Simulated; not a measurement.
**Na4Lu: from a guess to a relaxed structure**

The task: take a trial cell of Na4Lu to zero force and stress.

Program: an electronic-structure code. Level of theory: DFT PBE, scalar-relativistic, plane waves, PAW. These are calculated values, not measurements.

2 further runs of the same task are left out: 1 that didn't finish, 1 set aside as unsound or not needed.

**1. Starting point**

The structure is cubic, space group P-43m (No. 215). The conventional cell has a = 4.806 Å, b = 4.806 Å, c = 4.806 Å, α = 90.00°, β = 90.00°, γ = 90.00°. Na (site symmetry 3m) is surrounded by 1 Lu at 2.55 Å and 3 Na at 2.64 Å. Around Lu (site symmetry -43m) lie 4 Na at 2.55 Å.

Coordinates:

```
CELL_PARAMETERS angstrom
4.80586 0.00000 0.00000
0.00000 4.80586 0.00000
0.00000 0.00000 4.80586
ATOMIC_POSITIONS crystal
Na 0.69423 0.69423 0.69423
Na 0.30577 0.30577 0.69423
Na 0.30577 0.69423 0.30577
Na 0.69423 0.30577 0.30577
Lu 0.00000 0.00000 0.00000
```

Recipe of the guess: random cell by space group and Wyckoff sites (P-43m, No. 215). The dimensions are guesses.

**2. Probe: one point on a coarse mesh**

Contents of input.yaml:

```yaml
crystal:
  lattice:
    - [4.80585572, 0.0, 0.0]
    - [0.0, 4.80585572, 0.0]
    - [0.0, 0.0, 4.80585572]
  atoms:
    - { symbol: Na, position: [0.69422875, 0.69422875, 0.69422875] }
    - { symbol: Na, position: [0.30577125, 0.30577125, 0.69422875] }
    - { symbol: Na, position: [0.30577125, 0.69422875, 0.30577125] }
    - { symbol: Na, position: [0.69422875, 0.30577125, 0.30577125] }
    - { symbol: Lu, position: [0.0, 0.0, 0.0] }
basis:
  ecutwfc: 420
kpoints:
  mp_grid: { grid: [4, 4, 4] }
hamiltonian:
  xc: pbe
scf:
  occupations: { method: gaussian, width: 0.1 }
  lower_state_search: "off"
output:
  forces: true
  stress: true
  eigenvalues: true
```

On the command line:

```sh
dft run input.yaml --threads 1 --pin off --max-ram 2560MiB --backend cpu --events-out ev --progress --plain --runs-dir out
```

What it wrote (excerpt; [...] marks lines left out):

```text
Warning: RAYON_NUM_THREADS=1 ignored (pool sized by the plan → 1); use --threads N
[...]
Pseudopotentials: kind: paw
Pseudopotential: Na, paw, valence charge 9, recommended cutoff 420 eV (normal), Na.paw
Pseudopotential: Lu, paw, valence charge 25, recommended cutoff 420 eV (normal), Lu.paw
Functional definition: PBE
[...]
Crystal: 5 atoms, lattice volume = 110.997 Å³
Basis set: ecut = 420 eV, 2109 PW (Γ), exchange–correlation on 72×72×72 points (8 copies of the dense FFT grid, shifted against one another)
Bands: 37, of which v1, the nominal top of the filled ones, is band 31 counted from 1 (30 counted from 0)
Symmetry: 24 space group operations
Space group: P-43m (ITA 215), of the structure as read, at distance tolerance 4.8e-5 Å
k-points: 10 of 64 (time reversal used)
[...]
SCF iter   1: F=—  HF=-20672.012693 eV  |F-HF|=—  |Δ(HF+E_count)|=         —  Δρ=3.87e-3  dr2=3.46e-2  ethr=1.77e-3  ⟨swp⟩=6.5  Hψ=1456  notcnv=0
[...]
SCF iter   9: F=-20672.002415 eV  HF=-20672.002415 eV  |F-HF|=3.91e-9  |Δ(HF+E_count)|=   6.12e-8  Δρ=1.51e-6  dr2=3.07e-9  ethr=6.71e-11  ⟨swp⟩=5.1  Hψ=1541  notcnv=0
[...]
SCF converged after 9 iterations
Free energy (F): -20672.002415 eV
[...]
E sigma→0 (E₀):  -20671.997045 eV
Entropy (-TS):   -0.010741 eV (-2.148 meV/atom)
Fermi energy:    7.410503 eV
[...]
--- Forces (eV/Å), atoms counted from 1 ---
  atom   1  Na    -0.19108895    -0.19108895    -0.19108895
  atom   2  Na     0.19108895     0.19108895    -0.19108895
  atom   3  Na     0.19108895    -0.19108895     0.19108895
  atom   4  Na    -0.19108895     0.19108895     0.19108895
  atom   5  Lu    -0.00000000     0.00000000    -0.00000000
[...]
--- Stress (GPa, compression-positive) ---
       13.704512       0.000000       0.000000
       -0.000000      13.704512      -0.000000
        0.000000      -0.000000      13.704512
  P = ⅓ Tr σ = 13.7045 GPa (137.045 kbar)
--- Band table (eV; the first three rows and the last of 10) ---
[...]
```

Run time: 3.8 s. Hardware: 1 thread of Intel Xeon Platinum 8223CL at 3.00GHz (Skylake/Cascade Lake), shared host; peak memory 0.36 GiB.

From the probe: pressure 13.7 GPa, largest force 0.33 eV/Å, gap on this mesh none (metal). A guess like this is first relaxed loosely on the coarse mesh.

**3. Rough relaxation on the coarse mesh**

input.yaml: that of step 2 with these lines changed.

```diff
@@ -24 +24,6 @@
   eigenvalues: true
+relax:
+  adjacent_minimum: "off"
+  f_tol: 0.04
+  max_steps: 70
+  cell: { stress_tol: 0.4 }
```

On the command line:

```sh
dft run input.yaml --threads 1 --pin off --max-ram 2560MiB --backend cpu --events-out ev --progress --plain --runs-dir out
```

What it wrote:

```text
Warning: RAYON_NUM_THREADS=1 ignored (pool sized by the plan → 1); use --threads N
Engine: dft, x86_64-unknown-linux-gnu
[... 4 set-up lines as earlier in the session ...]
  parameter kappa = 0.804
  parameter beta = 0.06672455060314922
  exchange = pbe_x(kappa = kappa, mu = beta*pi^2/3)
  correlation = pbe_c(beta = beta)
Crystal: 5 atoms, lattice volume = 110.997 Å³
Basis set: ecut = 420 eV, 2109 PW (Γ), exchange–correlation on 72×72×72 points (8 copies of the dense FFT grid, shifted against one another)
Bands: 37, of which v1, the nominal top of the filled ones, is band 31 counted from 1 (30 counted from 0)
[... 2 set-up lines as earlier in the session ...]
k-points: 10 of 64 (time reversal used)
Non-local potential: Na, projectors of the file, l = 0: 3, l = 1: 2, l = 2: 1
Non-local potential: Lu, projectors of the file, l = 0: 3, l = 1: 2, l = 2: 2, l = 3: 3
PAW form: soft (Blöchl's): semilocal exchange-correlation on the pseudo side does not see the compensation charge
PAW one-centre angular grid: Na, 110 points (default); XC on 64 Gauss nodes
PAW one-centre angular grid: Lu, 590 points (default); XC on 64 Gauss nodes
Initial density: superposition of atomic densities (neutral atoms: chi_scale 0, normalization atom), corrected by the library's trained network
Initial wavefunctions: pseudopotential atomic-orbital guess
Functional: x = pbe(κ = 0.804, μ = 0.2195149727645171), c = pbe(β = 0.06672455060314922)
SCF iter   1: F=—  HF=-20672.012693 eV  |F-HF|=—  |Δ(HF+E_count)|=         —  Δρ=3.87e-3  dr2=3.46e-2  ethr=1.77e-3  ⟨swp⟩=6.5  Hψ=1456  notcnv=0
preconditioner: auto → Resta (q_TF=auto, 2.469 Å⁻¹)  ε∞=6.8  [insulator: Δε(μ)=0.193 eV  Ē_g=6.734 eV  σ=0.100 eV  W_gap=0.80  n_scr=26 (ndim 8)  ℏωp=16.2 eV  f_vac=0.000  D(μ)=2.40/eV (n_scr^D=18)  ε∞_Penn≈6.8]
SCF iter   2: F=—  HF=-20672.006613 eV  |F-HF|=—  |Δ(HF+E_count)|=   6.08e-3  Δρ=2.09e-3  dr2=7.63e-3  ethr=5.67e-5  ⟨swp⟩=2.6  Hψ=785  notcnv=0  defer=5
SCF iter   3: F=—  HF=-20672.002945 eV  |F-HF|=—  |Δ(HF+E_count)|=   3.67e-3  Δρ=1.57e-3  dr2=5.03e-3  ethr=1.25e-5  ⟨swp⟩=2.0  Hψ=583  notcnv=0  defer=5
SCF iter   4: F=—  HF=-20672.002671 eV  |F-HF|=—  |Δ(HF+E_count)|=   2.74e-4  Δρ=7.99e-4  dr2=1.24e-3  ethr=8.24e-6  ⟨swp⟩=1.1  Hψ=451  notcnv=0  defer=4
SCF iter   5: F=—  HF=-20672.002461 eV  |F-HF|=—  |Δ(HF+E_count)|=   2.10e-4  Δρ=2.71e-4  dr2=9.06e-5  ethr=2.03e-6  ⟨swp⟩=2.0  Hψ=659  notcnv=0  defer=4
SCF iter   6: F=—  HF=-20672.002418 eV  |F-HF|=—  |Δ(HF+E_count)|=   4.30e-5  Δρ=3.79e-5  dr2=1.92e-6  ethr=1.48e-7  ⟨swp⟩=2.1  Hψ=682  notcnv=0  defer=4
SCF iter   7: F=—  HF=-20672.002416 eV  |F-HF|=—  |Δ(HF+E_count)|=   2.54e-6  Δρ=1.90e-5  dr2=2.90e-7  ethr=3.15e-9  ⟨swp⟩=3.0  Hψ=805  notcnv=0  defer=4
SCF iter   8: F=—  HF=-20672.002415 eV  |F-HF|=—  |Δ(HF+E_count)|=   4.26e-7  Δρ=6.10e-6  dr2=4.10e-8  ethr=1.64e-10  ⟨swp⟩=12.7  Hψ=2489  notcnv=0
SCF iter   9: F=-20672.002415 eV  HF=-20672.002415 eV  |F-HF|=3.91e-9  |Δ(HF+E_count)|=   6.12e-8  Δρ=1.51e-6  dr2=3.07e-9  ethr=6.71e-11  ⟨swp⟩=5.1  Hψ=1541  notcnv=0
SCF 1 converged in 9 iterations: F = -20672.002415 eV  dr2 = 3.07e-9
relax step   1: F+E_penalty+E_count = -20672.00241528 eV  Δ(F+E_penalty+E_count) = +0.000e0 eV  max|allowed force component| = 1.911e-1 eV/Å  Δτ_max = 0.0000 Å  P = +13.705 GPa  Ω = 110.997 Å³  (9 SCF iters, dr2 threshold 1.00e-7 eV, accepted)
Crystal: 5 atoms, lattice volume = 128.288 Å³
Basis set: ecut = 420 eV, 2517 PW (Γ), exchange–correlation on 72×72×72 points (8 copies of the dense FFT grid, shifted against one another)
Initial density: handed on by an earlier stage of this run
Initial wavefunctions: those handed on with the density
iter 1 solved again at ethr=9.72e-5 eV; its pass at ethr=3.10e-3 eV (dr2=5.93e-2 eV) is discarded
SCF iter   1: F=—  HF=-20673.171524 eV  |F-HF|=—  |Δ(HF+E_count)|=         —  Δρ=4.25e-3  dr2=5.73e-2  ethr=9.72e-5  ⟨swp⟩=3.0  Hψ=2645  notcnv=0
preconditioner: auto → Resta (q_TF=auto, 2.410 Å⁻¹)  ε∞=6.3  [insulator: Δε(μ)=0.099 eV  Ē_g=6.507 eV  σ=0.100 eV  W_gap=0.51  n_scr=26 (ndim 8)  ℏωp=15.0 eV  f_vac=0.000  D(μ)=3.01/eV (n_scr^D=18)  ε∞_Penn≈6.3]
SCF iter   2: F=—  HF=-20673.161668 eV  |F-HF|=—  |Δ(HF+E_count)|=   9.86e-3  Δρ=2.57e-3  dr2=2.10e-2  ethr=9.39e-5  ⟨swp⟩=2.0  Hψ=460  notcnv=0
SCF iter   3: F=—  HF=-20673.159692 eV  |F-HF|=—  |Δ(HF+E_count)|=   1.98e-3  Δρ=1.17e-3  dr2=2.65e-3  ethr=3.44e-5  ⟨swp⟩=3.0  Hψ=635  notcnv=0
SCF iter   4: F=—  HF=-20673.157893 eV  |F-HF|=—  |Δ(HF+E_count)|=   1.80e-3  Δρ=8.49e-4  dr2=8.50e-4  ethr=4.34e-6  ⟨swp⟩=3.0  Hψ=1047  notcnv=0  defer=1
SCF iter   5: F=—  HF=-20673.157721 eV  |F-HF|=—  |Δ(HF+E_count)|=   1.72e-4  Δρ=2.69e-4  dr2=1.11e-4  ethr=1.39e-6  ⟨swp⟩=3.0  Hψ=679  notcnv=0  defer=1
SCF iter   6: F=—  HF=-20673.157539 eV  |F-HF|=—  |Δ(HF+E_count)|=   1.83e-4  Δρ=1.03e-4  dr2=1.41e-5  ethr=1.81e-7  ⟨swp⟩=3.0  Hψ=899  notcnv=0  defer=1
SCF iter   7: F=—  HF=-20673.157534 eV  |F-HF|=—  |Δ(HF+E_count)|=   4.91e-6  Δρ=3.55e-5  dr2=1.24e-6  ethr=2.31e-8  ⟨swp⟩=3.3  Hψ=895  notcnv=0  defer=1
SCF iter   8: F=-20673.157534 eV  HF=-20673.157534 eV  |F-HF|=3.30e-7  |Δ(HF+E_count)|=   4.34e-7  Δρ=1.88e-5  dr2=2.66e-7  ethr=8.20e-10  ⟨swp⟩=11.5  Hψ=2225  notcnv=0
SCF 2 converged in 8 iterations: F = -20673.157534 eV  dr2 = 2.66e-7
relax step   2: F+E_penalty+E_count = -20673.15753385 eV  Δ(F+E_penalty+E_count) = -1.155e0 eV  max|allowed force component| = 4.088e-2 eV/Å  Δτ_max = 0.0329 Å  P = +8.002 GPa  Ω = 128.288 Å³  energy of the carried Pulay correction = -1.548e-3 eV  (8 SCF iters, dr2 threshold 5.00e-7 eV, accepted)
Crystal: 5 atoms, lattice volume = 146.998 Å³
Basis set: ecut = 420 eV, 2897 PW (Γ), exchange–correlation on 72×72×72 points (8 copies of the dense FFT grid, shifted against one another)
iter 1 solved again at ethr=4.36e-5 eV; its pass at ethr=3.10e-3 eV (dr2=2.66e-2 eV) is discarded
SCF iter   1: F=—  HF=-20673.869770 eV  |F-HF|=—  |Δ(HF+E_count)|=         —  Δρ=2.95e-3  dr2=2.32e-2  ethr=4.36e-5  ⟨swp⟩=3.0  Hψ=2725  notcnv=0
preconditioner: auto → Resta (q_TF=auto, 2.356 Å⁻¹)  ε∞=5.8  [insulator: Δε(μ)=0.128 eV  Ē_g=6.424 eV  σ=0.100 eV  W_gap=0.56  n_scr=26 (ndim 8)  ℏωp=14.0 eV  f_vac=0.000  D(μ)=4.75/eV (n_scr^D=32)  ε∞_Penn≈5.8]
SCF iter   2: F=—  HF=-20673.866583 eV  |F-HF|=—  |Δ(HF+E_count)|=   3.19e-3  Δρ=1.84e-3  dr2=1.04e-2  ethr=3.80e-5  ⟨swp⟩=2.1  Hψ=508  notcnv=0
SCF iter   3: F=—  HF=-20673.867483 eV  |F-HF|=—  |Δ(HF+E_count)|=   9.01e-4  Δρ=1.09e-3  dr2=2.09e-3  ethr=1.71e-5  ⟨swp⟩=3.0  Hψ=713  notcnv=0
SCF iter   4: F=—  HF=-20673.864660 eV  |F-HF|=—  |Δ(HF+E_count)|=   2.82e-3  Δρ=5.94e-4  dr2=3.70e-4  ethr=3.42e-6  ⟨swp⟩=3.0  Hψ=1050  notcnv=0
SCF iter   5: F=—  HF=-20673.864651 eV  |F-HF|=—  |Δ(HF+E_count)|=   9.82e-6  Δρ=1.81e-4  dr2=5.34e-5  ethr=6.06e-7  ⟨swp⟩=2.1  Hψ=625  notcnv=0
SCF iter   6: F=—  HF=-20673.864631 eV  |F-HF|=—  |Δ(HF+E_count)|=   1.98e-5  Δρ=1.10e-4  dr2=1.24e-5  ethr=8.75e-8  ⟨swp⟩=3.1  Hψ=776  notcnv=0
SCF iter   7: F=—  HF=-20673.864627 eV  |F-HF|=—  |Δ(HF+E_count)|=   4.36e-6  Δρ=2.87e-5  dr2=1.10e-6  ethr=2.03e-8  ⟨swp⟩=2.9  Hψ=815  notcnv=0
SCF iter   8: F=-20673.864626 eV  HF=-20673.864626 eV  |F-HF|=2.40e-9  |Δ(HF+E_count)|=   4.31e-7  Δρ=3.43e-6  dr2=1.46e-8  ethr=8.20e-10  ⟨swp⟩=10.4  Hψ=2120  notcnv=0
SCF 3 converged in 8 iterations: F = -20673.864626 eV  dr2 = 1.46e-8
relax step   3: F+E_penalty+E_count = -20673.86462611 eV  Δ(F+E_penalty+E_count) = -7.071e-1 eV  max|allowed force component| = 3.186e-2 eV/Å  Δτ_max = 0.0136 Å  P = +4.408 GPa  Ω = 146.998 Å³  energy of the carried Pulay correction = -2.991e-3 eV  (8 SCF iters, dr2 threshold 5.00e-7 eV, accepted)
[... 13 lines left out ...]
relax step   4: F+E_penalty+E_count = -20674.24616758 eV  Δ(F+E_penalty+E_count) = -3.815e-1 eV  max|allowed force component| = 1.112e-3 eV/Å  Δτ_max = 0.0082 Å  P = +1.668 GPa  Ω = 167.455 Å³  energy of the carried Pulay correction = -4.352e-3 eV  (8 SCF iters, dr2 threshold 5.00e-7 eV, accepted)
[... 12 lines left out ...]
relax step   5: F+E_penalty+E_count = -20674.31118354 eV  Δ(F+E_penalty+E_count) = -6.502e-2 eV  max|allowed force component| = 3.104e-5 eV/Å  Δτ_max = 0.0011 Å  P = -0.335 GPa  Ω = 182.901 Å³  energy of the carried Pulay correction = -5.258e-3 eV  (7 SCF iters, dr2 threshold 5.00e-7 eV, accepted)
[... 15 lines left out ...]
relax step   6: F+E_penalty+E_count = -20674.51840911 eV  Δ(F+E_penalty+E_count) = -2.072e-1 eV  max|allowed force component| = 1.205e-5 eV/Å  Δτ_max = 0.0000 Å  P = +1.547 GPa  Ω = 182.901 Å³  stress off target by 1.55e0 GPa  SCF on the basis re-selected at this cell (its energy is not comparable with the rows above)  (10 SCF iters)
[... 13 lines left out ...]
relax step   7: F+E_penalty+E_count = -20674.61852457 eV  Δ(F+E_penalty+E_count) = -1.001e-1 eV  max|allowed force component| = 3.266e-3 eV/Å  Δτ_max = 0.0007 Å  P = +0.935 GPa  Ω = 196.109 Å³  energy of the carried Pulay correction = -1.096e-3 eV  (7 SCF iters, dr2 threshold 5.00e-7 eV, accepted)
[... 14 lines left out ...]
relax step   8: F+E_penalty+E_count = -20674.69268566 eV  Δ(F+E_penalty+E_count) = -7.416e-2 eV  max|allowed force component| = 6.900e-4 eV/Å  Δτ_max = 0.0025 Å  P = +0.090 GPa  Ω = 221.462 Å³  energy of the carried Pulay correction = -4.245e-3 eV  (9 SCF iters, dr2 threshold 5.00e-7 eV, accepted)
Basis set: ecut = 420 eV, 4385 PW (Γ), exchange–correlation on 90×90×90 points (8 copies of the dense FFT grid, shifted against one another)
iter 1 solved again at ethr=5.90e-8 eV; its pass at ethr=3.10e-3 eV (dr2=3.60e-5 eV) is discarded
SCF iter   1: F=—  HF=-20674.688026 eV  |F-HF|=—  |Δ(HF+E_count)|=         —  Δρ=5.22e-4  dr2=3.37e-5  ethr=5.90e-8  ⟨swp⟩=3.6  Hψ=2260  notcnv=0
preconditioner: auto → Kerker (q_TF=auto, 2.201 Å⁻¹)  [metal: Δε(μ)=0.069 eV  Ē_g=6.134 eV  σ=0.100 eV  W_gap=0.34  n_scr=32 (ndim 8)  ℏωp=11.4 eV  f_vac=0.000  D(μ)=4.34/eV (n_scr^D=26)]
SCF iter   2: F=—  HF=-20674.695276 eV  |F-HF|=—  |Δ(HF+E_count)|=   7.25e-3  Δρ=2.65e-4  dr2=1.02e-5  ethr=5.53e-8  ⟨swp⟩=2.0  Hψ=685  notcnv=0
SCF iter   3: F=—  HF=-20674.696453 eV  |F-HF|=—  |Δ(HF+E_count)|=   1.18e-3  Δρ=1.76e-4  dr2=3.21e-6  ethr=1.67e-8  ⟨swp⟩=2.0  Hψ=680  notcnv=0
SCF iter   4: F=—  HF=-20674.697220 eV  |F-HF|=—  |Δ(HF+E_count)|=   7.67e-4  Δρ=5.49e-5  dr2=5.87e-7  ethr=5.27e-9  ⟨swp⟩=2.0  Hψ=675  notcnv=0
SCF iter   5: F=—  HF=-20674.697297 eV  |F-HF|=—  |Δ(HF+E_count)|=   7.69e-5  Δρ=1.41e-5  dr2=2.12e-7  ethr=9.63e-10  ⟨swp⟩=2.1  Hψ=676  notcnv=0
SCF iter   6: F=—  HF=-20674.697302 eV  |F-HF|=—  |Δ(HF+E_count)|=   4.60e-6  Δρ=2.68e-6  dr2=3.25e-8  ethr=3.47e-10  ⟨swp⟩=3.0  Hψ=612  notcnv=0
SCF iter   7: F=—  HF=-20674.697302 eV  |F-HF|=—  |Δ(HF+E_count)|=   7.85e-8  Δρ=9.32e-7  dr2=3.57e-9  ethr=5.32e-11  ⟨swp⟩=2.0  Hψ=406  notcnv=0
SCF iter   8: F=-20674.697302 eV  HF=-20674.697302 eV  |F-HF|=3.89e-10  |Δ(HF+E_count)|=  8.62e-10  Δρ=2.87e-7  dr2=7.47e-10  ethr=5.25e-12  ⟨swp⟩=4.1  Hψ=1195  notcnv=0
SCF 9 converged in 8 iterations: F = -20674.697302 eV  dr2 = 7.47e-10
relax step   9: F+E_penalty+E_count = -20674.69730172 eV  Δ(F+E_penalty+E_count) = -4.616e-3 eV  max|allowed force component| = 6.011e-4 eV/Å  Δτ_max = 0.0000 Å  P = +0.118 GPa  Ω = 221.462 Å³  stress off target by 1.18e-1 GPa  SCF on the basis re-selected at this cell (its energy is not comparable with the rows above)  (8 SCF iters)
basis re-selected at this cell: Δ(F+E_penalty+E_count) = -4.616e-3 eV, ΔP = +0.028 GPa vs the last step (what re-selecting the basis moved, of the pressure what is left beyond the Pulay correction that the steps carried, after the strain that the cell walked since its last selection, with what the two solves' SCF thresholds leave and, on support functions, any second-order correction that the steps lacked; it is no measure of the basis error at this ecutwfc). The dense FFT grid was sized anew with the basis: this SCF ran on 45×45×45 points, the steps before it on 40×40×40, so part of this shift can come from that change (see relax.cell in the input reference). This SCF's stress stands 1.18e-1 GPa from its target on what of the cell is left free (relax.cell.stress_tol is 4.00e-1 GPa) and its largest allowed force component is 6.01e-4 eV/Å (relax.f_tol is 4.00e-2 eV/Å): within both
SCF converged after 8 iterations
Free energy (F): -20674.697302 eV
Harris-Foulkes:  -20674.697302 eV  (|F-HF|=3.89e-10)
Internal energy: -20674.675485 eV  (E = F + TS)
E sigma→0 (E₀):  -20674.686393 eV
Entropy (-TS):   -0.021816 eV (-4.363 meV/atom)
Fermi energy:    2.457182 eV
--- Per-component energies (eV) ---
  E_band       = -1272.085695
  E_kinetic    = 889.189169
  E_local      = -15032.195543  (includes V_loc(G=0)·N_el)
  E_nonlocal   = 1040.603843
  E_hartree    = 6042.961977
  E_xc         = -366.076177
  E_vxc        = -448.019966  (∫ρ·V_xc dr)
  E_paw        = -8427.554045  (= ΣΔE_a)
  E_vpaw       = 192.410992  (= ΣTr[D̂ρ^β])
  E_aug_tail   = -0.000085  (compensation charges beyond the density's cutoff)
  E_ewald      = -4821.604624
  E_smearing   = -0.021816  (= −TS)
  E_closure    = 0.000000  (closes the sum)
  Σ components = -20674.697302   (vs F -20674.697302, Δ=0.00e0)
--- Forces (eV/Å), atoms counted from 1 ---
  atom   1  Na     0.00060108     0.00060108     0.00060108
  atom   2  Na    -0.00060108    -0.00060108     0.00060108
  atom   3  Na    -0.00060108     0.00060108    -0.00060108
  atom   4  Na     0.00060108    -0.00060108    -0.00060108
  atom   5  Lu     0.00000000    -0.00000000     0.00000000
  max |Σ_I F_I| component: 4.16e-18 eV/Å
--- Stress (GPa, compression-positive) ---
        0.117727      -0.000000       0.000000
        0.000000       0.117727      -0.000000
        0.000000      -0.000000       0.117727
  P = ⅓ Tr σ = 0.1177 GPa (1.177 kbar)
--- Band table (eV; the first three rows and the last of 10) ---
  k-point 0: bands = ["-56.0895", "-50.4752", "-50.4711", "-50.4711", "-50.4711", "-26.6913", "-26.6913", "-26.6913", "-22.4698", "-22.4232", "-22.4232", "-22.4232", "-22.3885", "-22.3885", "-22.3780", "-22.3780", "-22.3780", "-22.3680", "-22.3680", "-22.3680", "-4.7589", "-4.7589", "-4.7589", "-4.7580", "-4.7580", "-4.7580", "-4.7575", "-1.1171", "2.3658", "2.4595", "2.4595", "3.2213", "3.2213", "3.2213", "3.5449", "3.5449", "3.5449"]
  k-point 1: bands = ["-56.0895", "-50.4751", "-50.4712", "-50.4711", "-50.4711", "-26.6913", "-26.6912", "-26.6912", "-22.4692", "-22.4238", "-22.4234", "-22.4234", "-22.3883", "-22.3875", "-22.3791", "-22.3782", "-22.3782", "-22.3682", "-22.3676", "-22.3676", "-4.7591", "-4.7589", "-4.7589", "-4.7580", "-4.7579", "-4.7579", "-4.7575", "-0.8711", "1.3664", "2.5608", "2.6897", "3.0039", "3.0039", "3.2810", "3.9118", "3.9118", "3.9953"]
  k-point 2: bands = ["-56.0895", "-50.4751", "-50.4712", "-50.4711", "-50.4711", "-26.6914", "-26.6912", "-26.6912", "-22.4687", "-22.4243", "-22.4236", "-22.4236", "-22.3880", "-22.3861", "-22.3806", "-22.3784", "-22.3784", "-22.3685", "-22.3672", "-22.3672", "-4.7592", "-4.7588", "-4.7588", "-4.7580", "-4.7579", "-4.7579", "-4.7575", "-0.4221", "0.4906", "2.6829", "2.8882", "2.8882", "3.1868", "3.2881", "3.9470", "4.2426", "4.2426"]
  k-point 9: bands = ["-56.0895", "-50.4750", "-50.4712", "-50.4712", "-50.4712", "-26.6914", "-26.6914", "-26.6914", "-22.4698", "-22.4240", "-22.4240", "-22.4240", "-22.3843", "-22.3843", "-22.3814", "-22.3814", "-22.3814", "-22.3669", "-22.3669", "-22.3669", "-4.7591", "-4.7591", "-4.7591", "-4.7578", "-4.7578", "-4.7578", "-4.7576", "0.6486", "2.0520", "2.0520", "2.0520", "2.1627", "2.5021", "2.5021", "2.5021", "3.6436", "3.6436"]
--- Relaxed structure (7 steps of the walk, 7 accepted, 2 SCFs on fresh bases) ---
  F+E_penalty+E_count = -20674.69730172 eV   max|allowed force component| = 6.011e-4 eV/Å   (the final SCF, on the basis selected at the relaxed cell)
  cell:  # Å, volume = 221.4620 Å³
    - [6.050153406631739, 2.9530925813937614e-33, -3.3382785191047226e-33]
    - [-8.34569642567802e-34, 6.050153406631739, 4.749122614552615e-33]
    - [-1.2839532450916705e-33, 5.818916513348962e-33, 6.050153406631739]
  atoms:
    - { symbol: Na, position: [0.6910172592246303, 0.6910172592246303, 0.6910172592246303] }
    - { symbol: Na, position: [0.3089827407753696, 0.3089827407753696, 0.6910172592246303] }
    - { symbol: Na, position: [0.3089827407753696, 0.6910172592246303, 0.3089827407753696] }
    - { symbol: Na, position: [0.6910172592246303, 0.3089827407753696, 0.3089827407753696] }
    - { symbol: Lu, position: [-3.068163175277933e-19, 1.5340815876389626e-19, -5.414405603431659e-20] }
```

Wall time 44 s (1 thread of Intel Xeon Platinum 8223CL at 3.00GHz (Skylake/Cascade Lake), shared host); peak memory 0.47 GiB.

Step by step:

```csv
step,energy from step 1 (eV/cell),largest force component (eV/Å),pressure (GPa),volume (Å³)
1,0.0000,0.1911,13.70,111.00
2,-1.1551,0.0409,8.00,128.29
3,-1.8622,0.0319,4.41,147.00
4,-2.2438,0.0011,1.67,167.46
5,-2.3088,0.0000,-0.33,182.90
6,-2.5160,0.0000,1.55,182.90
7,-2.6161,0.0033,0.94,196.11
8,-2.6903,0.0007,0.09,221.46
9,-2.6949,0.0006,0.12,221.46
```

Step 1 is the start. Steps 6, 9 each repeat the geometry before them on a plane-wave basis chosen anew, so the energy can jump there without any move.

|  | before | after | change |
| --- | --- | --- | --- |
| a (Å) | 4.806 | 6.050 | +25.9 % |
| b (Å) | 4.806 | 6.050 | +25.9 % |
| c (Å) | 4.806 | 6.050 | +25.9 % |
| volume (Å³/atom) | 22.20 | 44.29 | +99.5 % |
| shortest distance (Å) | 2.545 | 3.238 | +27.2 % |
| space group (0.01 Å) | P-43m | P-43m | same |

Forces and stress were held to the start's 24 operations: a distortion of lower symmetry was not tested.

(Continued in part 2 of 2.)
